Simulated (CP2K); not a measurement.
**BSiN2H5 (SMILES N[SiH]1BN1): AM1**

Aim: the vertical ionisation energy of BSiN2H5 at AM1, from 2 runs. 

The calculation is run with CP2K 2026.2.

3 further runs of the same task are left out: 1 that didn't finish, 2 set aside as unsound or not needed.

## (1) The molecule

The species is BSiN2H5 (9 atoms), meant as a singlet with charge 0. As SMILES, `N[SiH]1BN1`. The coordinates come from a PBE0-D4/def2-TZVP relaxation. This is one conformer, not always the lowest.

Bond lengths: N1–Si2 1.702 Å, Si2–B3 1.914 Å, Si2–N4 1.755 Å, B3–N4 1.389 Å, N1–H5 1.006 Å, N1–H6 1.005 Å, Si2–H7 1.482 Å, B3–H8 1.190 Å, N4–H9 1.011 Å. Some angles: N1–Si2–B3 127.2°, N1–Si2–N4 121.8°, B3–Si2–N4 44.2°, Si2–B3–N4 61.8°, Si2–N4–B3 74.0°, N1–Si2–H7 105.5°, B3–Si2–H7 127.1°, N4–Si2–H7 113.4°, Si2–N1–H5 122.6°, Si2–N1–H6 123.2°.

## (2) The energy at AM1

The input, molecule.xyz:

```xyz
9

N     -0.637800     1.588100     0.218200
Si     0.258900     0.175500     0.530500
B     -0.233900    -1.625800     0.110200
N      0.650500    -0.971600    -0.738400
H     -0.221300     2.503300     0.212900
H     -1.561800     1.577300    -0.177300
H      1.441200     0.620900     1.305200
H     -0.741300    -2.702400     0.114400
H      1.134000    -1.211600    -1.592900
```

The input, calc.inp:

```
&GLOBAL
 PROJECT_NAME calc
 RUN_TYPE ENERGY
 PRINT_LEVEL MEDIUM
&END GLOBAL

&FORCE_EVAL
 METHOD QS
 &DFT
  CHARGE 0
  MULTIPLICITY 1
  ! Quickstep
  &QS
   METHOD AM1
   EPS_DEFAULT 1.0E-10
   &SE
    &COULOMB
     CUTOFF [angstrom] 50
     RC_RANGE [angstrom] 0
    &END COULOMB
    &EXCHANGE
     CUTOFF [angstrom] 50
     RC_RANGE [angstrom] 0
    &END EXCHANGE
   &END SE
  &END QS
  &POISSON
   PERIODIC NONE
   POISSON_SOLVER ANALYTIC
  &END POISSON
  ! self-consistent field
  &SCF
   SCF_GUESS ATOMIC
   EPS_SCF 1.0E-07
   MAX_SCF 80
   &DIAGONALIZATION
    ALGORITHM STANDARD
   &END DIAGONALIZATION
   &MIXING
    METHOD DIRECT_P_MIXING
    ALPHA 0.4
   &END MIXING
  &END SCF
  ! extra output
  &PRINT
   &MOMENTS
    PERIODIC F
    REFERENCE COM
    MAX_MOMENT 1
   &END MOMENTS
   &MO ON
    ENERGIES T
    OCCUPATION_NUMBERS T
    NDIGITS 6
    &EACH
     QS_SCF 0
    &END EACH
    ADD_LAST NUMERIC
   &END MO
   &HIRSHFELD OFF
   &END HIRSHFELD
  &END PRINT
 &END DFT
 &SUBSYS
  &CELL
   ABC [angstrom] 11 13.2 10.9
   PERIODIC NONE
  &END CELL
  &TOPOLOGY
   COORD_FILE_NAME molecule.xyz
   COORD_FILE_FORMAT XYZ
   &CENTER_COORDINATES
   &END CENTER_COORDINATES
  &END TOPOLOGY
 &END SUBSYS
&END FORCE_EVAL
```

On the command line:

```console
$ OMP_NUM_THREADS=1 cp2k.psmp calc.inp > calc.out
```

Log (excerpt; [...] marks lines left out):

```text
CP2K| version string:                                       CP2K version 2026.2
[...]
 GLOBAL| Method name                                                        CP2K
[...]
 GLOBAL| Run type                                                         ENERGY
[...]
                             - Atoms:                                          9
[...]
                             - Spherical basis functions:                     21
[...]
 Number of electrons:                                                         22
[...]
     1 P_Mix/Diag. 0.40E+00    0.0     0.76547642       -17.4925474950 -1.75E+01
[...]
    22 DIIS/Diag.  0.44E-07    0.0     0.00000007       -23.4003239632 -1.07E-14
  *** SCF run converged in    22 steps ***
  Core-core repulsion energy [eV]:                           1195.90180164634580
  Core Hamiltonian energy [eV]:                             -1016.63161265187955
  Two-electron integral energy [eV]:                        -1632.05077344892675
  Electronic energy [eV]:                                   -1832.65699937634304
  Total energy [eV]:                                         -636.75519772999712
  Atomic reference energy [eV]:                               636.19844004715696
  Heat of formation [kcal/mol]:                               -12.83913819315368
[...]
 SE_DIPOLE| Moment [Debye]          0.28893871      -1.04878504       0.65200786
 SE_DIPOLE| Derivative [a.u.]       0.00000000       0.00000000       0.00000000
 ENERGY| Total FORCE_EVAL ( QS ) energy [hartree]            -23.400323963184903
[...]
```

Run time: 1.5 s. Hardware: 1 thread of Intel Xeon Platinum 8259CL at 2.50GHz (Skylake/Cascade Lake), shared host; peak memory 0.18 GiB.

## (3) The doublet cation, same level

molecule.xyz is that of step 2.

The input, mol.inp:

```
&GLOBAL
 PROJECT mol
 RUN_TYPE ENERGY
 PRINT_LEVEL MEDIUM
&END

&FORCE_EVAL
 METHOD Quickstep
 &DFT
  CHARGE 1
  MULTIPLICITY 2
  UKS T
  ! Quickstep
  &QS
   METHOD AM1
   EPS_DEFAULT 1.0E-10
   &SE
    &COULOMB
     CUTOFF [angstrom] 50
     RC_RANGE [angstrom] 0
    &END
    &EXCHANGE
     CUTOFF [angstrom] 50
     RC_RANGE [angstrom] 0
    &END
   &END
  &END
  ! cluster boundary conditions
  &POISSON
   PERIODIC NONE
   POISSON_SOLVER ANALYTIC
  &END
  ! self-consistent field
  &SCF
   SCF_GUESS ATOMIC
   EPS_SCF 1.0E-07
   MAX_SCF 40
   &OT ON
    MINIMIZER DIIS
    PRECONDITIONER FULL_SINGLE_INVERSE
   &END
   &OUTER_SCF
    EPS_SCF 1.0E-07
    MAX_SCF 10
   &END
  &END
  &PRINT
   &MOMENTS
    PERIODIC F
    REFERENCE COM
    MAX_MOMENT 1
   &END
   &MO_CUBES
    NLUMO 3
    NHOMO -1
    WRITE_CUBE F
   &END
   &HIRSHFELD OFF
   &END
  &END
 &END
 ! structure
 &SUBSYS
  ! vacuum box
  &CELL
   ABC [angstrom] 11 13.2 10.9
   PERIODIC NONE
  &END
  &TOPOLOGY
   COORD_FILE_NAME molecule.xyz
   COORD_FILE_FORMAT XYZ
   &CENTER_COORDINATES
   &END
  &END
 &END
&END
```

On the command line:

```console
$ OMP_NUM_THREADS=1 cp2k.psmp -i mol.inp > mol.out 2>&1
```

Log (excerpt; [...] marks lines left out):

```text
CP2K| version string:                                       CP2K version 2026.2
[...]
 GLOBAL| Method name                                                        CP2K
[...]
 GLOBAL| Run type                                                         ENERGY
[...]
                             - Atoms:                                          9
[...]
                             - Spherical basis functions:                     21
[...]
 Number of electrons:                                                         11
[...]
     1 OT DIIS     0.80E-01    0.0     0.18224252       -17.9988277197 -1.80E+01
[...]
     9 OT DIIS     0.80E-01    0.0     0.00000008       -23.0923716871 -2.16E-12
  *** SCF run converged in     9 steps ***
  Core-core repulsion energy [eV]:                           1195.90180164634580
  Core Hamiltonian energy [eV]:                              -993.44067996817569
  Two-electron integral energy [eV]:                        -1661.67302362804389
  Electronic energy [eV]:                                   -1824.27719178219786
  Total energy [eV]:                                         -628.37539013585172
  Atomic reference energy [eV]:                               636.19844004715696
  Heat of formation [kcal/mol]:                               180.40383096434982
[...]
 SE_DIPOLE| Moment [Debye]          1.21574333       0.44689749       0.28016474
 SE_DIPOLE| Derivative [a.u.]       0.00000000       0.00000000       0.00000000
 *** WARNING in qs_scf_post_se.F:140 :: Printing of MO cube files not ***
 *** implemented for Semi-Empirical method.                           ***
 ENERGY| Total FORCE_EVAL ( QS ) energy [hartree]            -23.092371687096367
[...]
```

It took 3.9 s on 1 thread of Intel Xeon Platinum 8259CL at 2.50GHz (Skylake/Cascade Lake), shared host; peak memory 0.19 GiB.

## (4) Outcome

Level: AM1.

```
                                          quantity           value
                     singlet BSiN2H5: total energy    -23.40032 Eh
                    singlet BSiN2H5: dipole moment          1.27 D
                      singlet BSiN2H5: HOMO energy        -8.69 eV
                singlet BSiN2H5: heat of formation  -12.8 kcal/mol
                      doublet cation: total energy    -23.09237 Eh
                 doublet cation: heat of formation  180.4 kcal/mol
vertical ionisation energy (to the doublet cation)        8.380 eV
```

The vertical ionisation energy comes to 8.38 eV (193 kcal/mol).
